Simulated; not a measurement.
# Cu: the cost of one run

Program: an electronic-structure code. Level of theory: DFT PBE, scalar-relativistic, plane waves, PAW. These are calculated values, not measurements.

## (1) Starting point

It takes space group Im-3m (No. 229, cubic). The conventional cell has a = 3.301 Å, b = 3.301 Å, c = 3.301 Å, α = 90.00°, β = 90.00°, γ = 90.00°. Au (site symmetry m-3m) has 8 Au at 2.86 Å as nearest neighbours.

Coordinates:

```cif
data_structure
_symmetry_space_group_name_H-M 'Im-3m'
_symmetry_Int_Tables_number 229
_cell_length_a 3.3013
_cell_length_b 3.3013
_cell_length_c 3.3013
_cell_angle_alpha 90.000
_cell_angle_beta 90.000
_cell_angle_gamma 90.000
_cell_volume 35.98
loop_
_atom_site_label
_atom_site_type_symbol
_atom_site_symmetry_multiplicity
_atom_site_Wyckoff_symbol
_atom_site_fract_x
_atom_site_fract_y
_atom_site_fract_z
_atom_site_occupancy
Au1 Au 2 a 0.00000 0.00000 0.00000 1
```

It goes back to an entry of the Materials Project.

This cell was relaxed beforehand with the same method: volume 17.99 Å³/atom, gap on the mesh none (metal).

(A quick probe on a coarse mesh, which set the mesh and smearing, is not shown.)

## (3) Rough relaxation on the coarse mesh (Cu, the other end member)

Contents of input.yaml:

```yaml
crystal:
  lattice:
    - [-1.6177641471, 1.6177641471, 1.6177641471]
    - [1.6177641471, -1.6177641471, 1.6177641471]
    - [1.6177641471, 1.6177641471, -1.6177641471]
  atoms:
    - { symbol: Cu, position: [0.0, 0.0, 0.0] }
basis:
  ecutwfc: 420
kpoints:
  mp_grid: { grid: [8, 8, 8] }
hamiltonian:
  xc: pbe
scf:
  occupations: { method: gaussian, width: 0.1 }
output:
  forces: true
  stress: true
  eigenvalues: true
relax:
  adjacent_minimum: "off"
  f_tol: 0.05
  max_steps: 60
  cell: { stress_tol: 0.5 }
```

The run is started by

```
dft run input.yaml --threads 1 --pin off --max-ram 2560MiB --backend cpu --events-out ev --progress --plain --runs-dir out
```

Q: Estimate wall time and peak memory on 1 thread of AMD EPYC 7R43 (Zen 3), shared host.

About 7.2 s, with a peak of 0.34 GiB.
